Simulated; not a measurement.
# LiYSe2: the cost of one run

Computed with an electronic-structure code (DFT LDA, scalar-relativistic, plane waves, PAW, unless a step's input says otherwise).

16 further runs of the same task are left out: 16 set aside as unsound or not needed.

## Step 1: Starting point

The structure is trigonal, space group R-3m (No. 166). Conventional cell: a = 3.970 Å, b = 3.970 Å, c = 18.866 Å, α = 90.00°, β = 90.00°, γ = 120.00°. Li (site symmetry -3m) has 6 Se at 2.75 Å as nearest neighbours. Around Y (site symmetry -3m) lie 6 Se at 2.81 Å. Se (site symmetry 3m) is surrounded by 3 Li at 2.75 Å and 3 Y at 2.81 Å.

Coordinates:

```xyz
4
Lattice="1.9851 1.1461 6.2888 -1.9851 1.1461 6.2888 0.0000 -2.2922 6.2888" Properties=species:S:1:pos:R:3 pbc="T T T"
Li    0.0000    0.0000    9.4331
Y     0.0000    0.0000    0.0000
Se    0.0000    0.0000   14.1982
Se    0.0000    0.0000    4.6681
```

It goes back to an entry of the Materials Project, which need not be the stable form.

This cell was relaxed beforehand with the same method: volume 21.46 Å³/atom, gap on the mesh 1.23 eV.

## Step 2: The scan

The energy is mapped over volume and the cell's shape.

First coordinate, volume per atom: 7 values from 18.03 to 24.89 Å³. Second coordinate, c/a of the conventional cell: 7 values from 3.961 to 5.700.

Nothing else is relaxed (fractional coordinates fixed). Energies count from the relaxed crystal. Points are written as (first, second).

## Step 3: The run at (18.03 Å³, 3.961)

Input file input.yaml:

```yaml
crystal:
  lattice:
    - [1.9901163282, 1.1489941978, 5.2557645483]
    - [-1.9901163282, 1.1489941978, 5.2557645483]
    - [0.0, -2.2979883956, 5.2557645483]
  atoms:
    - { symbol: Li, position: [0.5, 0.5, 0.5] }
    - { symbol: "Y", position: [0.0, 0.0, 0.0] }
    - { symbol: Se, position: [0.7525686581, 0.7525686581, 0.7525686581] }
    - { symbol: Se, position: [0.2474313419, 0.2474313419, 0.2474313419] }
basis:
  ecutwfc: 520.0
kpoints:
  mp_grid: { grid: [9, 9, 9] }
hamiltonian:
  xc: lda
scf:
  occupations: { method: gaussian, width: 0.05 }
output:
  forces: true
  stress: true
  eigenvalues: true
  write_density: true
  write_potential: true
  elf: true
  volumetric_format: npy
```

Launch:

```sh
$ dft run input.yaml --threads 1 --pin off --max-ram 2048MiB --backend cpu --events-out ev --progress --plain --runs-dir out
```

Q: Estimate wall time and peak memory on 1 thread of Arm Neoverse V1, shared host.

About 18 s, with a peak of 0.45 GiB.
